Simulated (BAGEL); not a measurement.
**SeCl2O (SeOCl2) at B3LYP/aug-cc-pVDZ (density fitting with qzvpp-jkfit)**

What is the energy change on altering one bond length of SeCl2O (SeOCl2) at B3LYP/aug-cc-pVDZ (density fitting with qzvpp-jkfit)? 

The calculation is run with BAGEL 1.2.2.

1 further run of the same task is left out (it didn't finish).

## (1) The molecule

SeCl2O has 4 atoms, charge 0, and is taken as a singlet. As SMILES, `O=[Se](Cl)Cl`. The shape comes from GFN2-xTB, which is rough for such elements, and wasn't checked as a minimum.

Bond lengths: Se1–O2 1.565 Å, Se1–Cl3 2.173 Å, Se1–Cl4 2.173 Å. Angles: O2–Se1–Cl3 103.0°, O2–Se1–Cl4 103.0°, Cl3–Se1–Cl4 98.2°.

## (2) The energy at B3LYP/aug-cc-pVDZ (density fitting with qzvpp-jkfit)

The input, calc.json:

```json
{ "bagel": [

{
  "title": "molecule",
  "basis": "aug-cc-pvdz.json",
  "df_basis": "qzvpp-jkfit",
  "angstrom": true,
  "geometry": [
    { "atom": "Se", "xyz": [       0.140970,       0.002270,       0.669150 ] },
    { "atom": "O", "xyz": [       1.567010,      -0.027030,       0.025800 ] },
    { "atom": "Cl", "xyz": [      -0.825430,       1.655300,      -0.359070 ] },
    { "atom": "Cl", "xyz": [      -0.882540,      -1.630550,      -0.335880 ] }
  ]
},

{
  "title": "ks",
  "xc_func": "b3lyp"
},

{
  "title": "print",
  "file": "orbitals.molden",
  "orbitals": true
}

]}
```

The basis set aug-cc-pVDZ is read from a file made from the Basis Set Exchange's data (not shown).

Launch:

```
BAGEL_NUM_THREADS=1 BAGEL calc.json > calc.out
```

Output:

```text
* using 1 threads per process

  ===============================================================
  ===============================================================

  *** Geometry ***

  { "atom" : "Se", "xyz" : [      0.266395,      0.004290,      1.264510 ] },
  { "atom" : "O", "xyz" : [      2.961220,     -0.051079,      0.048755 ] },
  { "atom" : "Cl", "xyz" : [     -1.559837,      3.128064,     -0.678544 ] },
  { "atom" : "Cl", "xyz" : [     -1.667759,     -3.081293,     -0.634721 ] },

  Number of auxiliary basis functions:      599

  Since a DF basis is specified, we compute 2- and 3-index integrals:
    o Being stored without compression. Storage requirement is 0.061 GB

  Number of basis functions:      113
  Number of electrons      :       76

    * METHOD: MOLECULE                             0.38

  *** Kohn-Sham DFT ***

    * Removing 6824 points whose weight is below 1.00e-10
    * Grid points: 52800

  === Nuclear Repulsion ===
   468.7758272056

       - DIIS with orbital gradients will be used.

  === KS iteration (b3lyp / aug-cc-pvdz.json) ===
      0      -3348.43876268          0.10542855           0.39
      1      -3234.30996617          0.21947470           0.38
      2      -3340.86873723          0.08801769           0.38
      3      -3226.41318910          0.15736873           0.38
      4      -3364.63667094          0.09027393           0.38
      5      -3391.61611245          0.06957427           0.38
      6      -3379.39763582          0.13060246           0.38
      7      -3381.20086365          0.11991509           0.38
      8      -3365.92474563          0.14758274           0.38
      9      -3391.80784450          0.07120839           0.38
     10      -3392.65078246          0.06909532           0.38
     11      -3394.11825223          0.05170620           0.38
     12      -3397.14990514          0.00764151           0.38
     13      -3397.19452243          0.00332378           0.39
     14      -3397.20558500          0.00124610           0.38
     15      -3397.20683655          0.00048881           0.38
     16      -3397.20701768          0.00023575           0.38
     17      -3397.20709571          0.00004757           0.38
     18      -3397.20709780          0.00002906           0.38
     19      -3397.20709859          0.00000159           0.38
     20      -3397.20709860          0.00000064           0.38
     21      -3397.20709860          0.00000026           0.38
     22      -3397.20709860          0.00000010           0.38
     23      -3397.20709860          0.00000005           0.38
     24      -3397.20709860          0.00000002           0.38
     25      -3397.20709860          0.00000000           0.38
    * SCF iteration converged.

    * Permanent dipole moment:
           (    0.450578,    -0.013246,    -0.764815) a.u.

    * METHOD: KS                                  10.23

    * METHOD: PRINT                                0.02

  ===============================================================
```

Run time: 11 s. Hardware: 1 thread of Arm Neoverse V2, shared host; peak memory 0.38 GiB.

## (3) The distorted shape

The input, dft.json:

```json
{ "bagel": [

{
  "title": "molecule",
  "basis": "aug-cc-pvdz.json",
  "df_basis": "qzvpp-jkfit",
  "angstrom": true,
  "geometry": [
    { "atom": "Se", "xyz": [       0.652710,       0.818656,       1.171650 ] },
    { "atom": "O", "xyz": [       2.078750,       0.789356,       0.528300 ] },
    { "atom": "Cl", "xyz": [      -0.313690,       2.471686,       0.143430 ] },
    { "atom": "Cl", "xyz": [      -0.882540,      -1.630550,      -0.335880 ] }
  ]
},

{
  "title": "ks",
  "xc_func": "b3lyp",
  "charge": 0
},

{
  "title": "print",
  "file": "orbitals.molden",
  "orbitals": true
}

]}
```

The basis set aug-cc-pVDZ is read from a file made from the Basis Set Exchange's data (not shown).

Launch:

```
BAGEL_NUM_THREADS=1 BAGEL dft.json > dft.out
```

Output:

```text
* using 1 threads per process

  ===============================================================
  ===============================================================

  *** Geometry ***

  { "atom" : "Se", "xyz" : [      1.233443,      1.547036,      2.214098 ] },
  { "atom" : "O", "xyz" : [      3.928268,      1.491667,      0.998342 ] },
  { "atom" : "Cl", "xyz" : [     -0.592788,      4.670810,      0.271043 ] },
  { "atom" : "Cl", "xyz" : [     -1.667759,     -3.081293,     -0.634721 ] },

  Number of auxiliary basis functions:      599

  Since a DF basis is specified, we compute 2- and 3-index integrals:
    o Being stored without compression. Storage requirement is 0.061 GB

  Number of basis functions:      113
  Number of electrons      :       76

    * METHOD: MOLECULE                             0.37

  *** Kohn-Sham DFT ***

    * Removing 5949 points whose weight is below 1.00e-10
    * Grid points: 53675

  === Nuclear Repulsion ===
   405.9742048605

       - DIIS with orbital gradients will be used.

  === KS iteration (b3lyp / aug-cc-pvdz.json) ===
      0      -3336.70286344          0.10919674           0.39
      1      -2999.49431777          0.17781480           0.38
      2      -3131.77390069          0.13400663           0.38
      3      -3361.33382078          0.11229669           0.38
      4      -3386.48097791          0.05594703           0.38
      5      -3370.69644997          0.18185704           0.38
      6      -3381.38883917          0.12731544           0.39
      7      -3322.45951781          0.11844830           0.39
      8      -3396.20321420          0.02926682           0.38
      9      -3393.42540578          0.06483487           0.38
     10      -3387.55620518          0.05156199           0.38
     11      -3396.73154101          0.01701675           0.39
     12      -3396.92800513          0.01287694           0.39
     13      -3397.04535750          0.00693872           0.38
     14      -3397.05977961          0.00771812           0.38
     15      -3397.14348416          0.00295788           0.38
     16      -3397.14396630          0.00262575           0.38
     17      -3397.15349705          0.00065588           0.38
     18      -3397.15424332          0.00014864           0.38
     19      -3397.15425874          0.00008962           0.38
     20      -3397.15427026          0.00000675           0.38
     21      -3397.15427028          0.00000666           0.39
     22      -3397.15427032          0.00000164           0.38
     23      -3397.15427033          0.00000020           0.39
     24      -3397.15427033          0.00000010           0.38
     25      -3397.15427033          0.00000006           0.38
     26      -3397.15427033          0.00000012           0.39
     27      -3397.15427033          0.00000002           0.38
     28      -3397.15427033          0.00000003           0.38
     29      -3397.15427033          0.00000001           0.39
    * SCF iteration converged.

    * Permanent dipole moment:
           (   -0.407577,    -1.506663,    -1.325420) a.u.

    * METHOD: KS                                  11.79

    * METHOD: PRINT                                0.02

  ===============================================================
```

It took 13 s on 1 thread of Arm Neoverse V2, shared host; peak memory 0.38 GiB.

## (4) Results

At B3LYP/aug-cc-pVDZ (density fitting with qzvpp-jkfit):

| quantity | value |
| --- | --- |
| first shape: total energy | -3397.20710 Eh |
| first shape: dipole moment | 2.26 D |
| first shape: HOMO energy | -8.77 eV |
| first shape: LUMO energy | -3.06 eV |
| first shape: HOMO–LUMO gap | 5.71 eV |
| distorted shape: total energy | -3397.15427 Eh |
| distorted shape: dipole moment | 5.20 D |
| distorted shape: HOMO energy | -7.77 eV |
| distorted shape: LUMO energy | -5.94 eV |
| distorted shape: HOMO–LUMO gap | 1.83 eV |
| energy change with the Se1–Cl4 bond stretched from 2.173 to 3.260 Å | 1.438 eV |

**Reading.** One bond (distorted shape) is far stretched, which a spin-restricted single reference describes badly; a broken-symmetry solution may lie lower. With the Se1–Cl4 bond stretched from 2.173 to 3.260 Å the energy rises by 1.44 eV (33 kcal/mol). The first shape isn't relaxed at this level, so the change isn't measured from a minimum. A restricted reference can't describe the breaking bond well at this length.
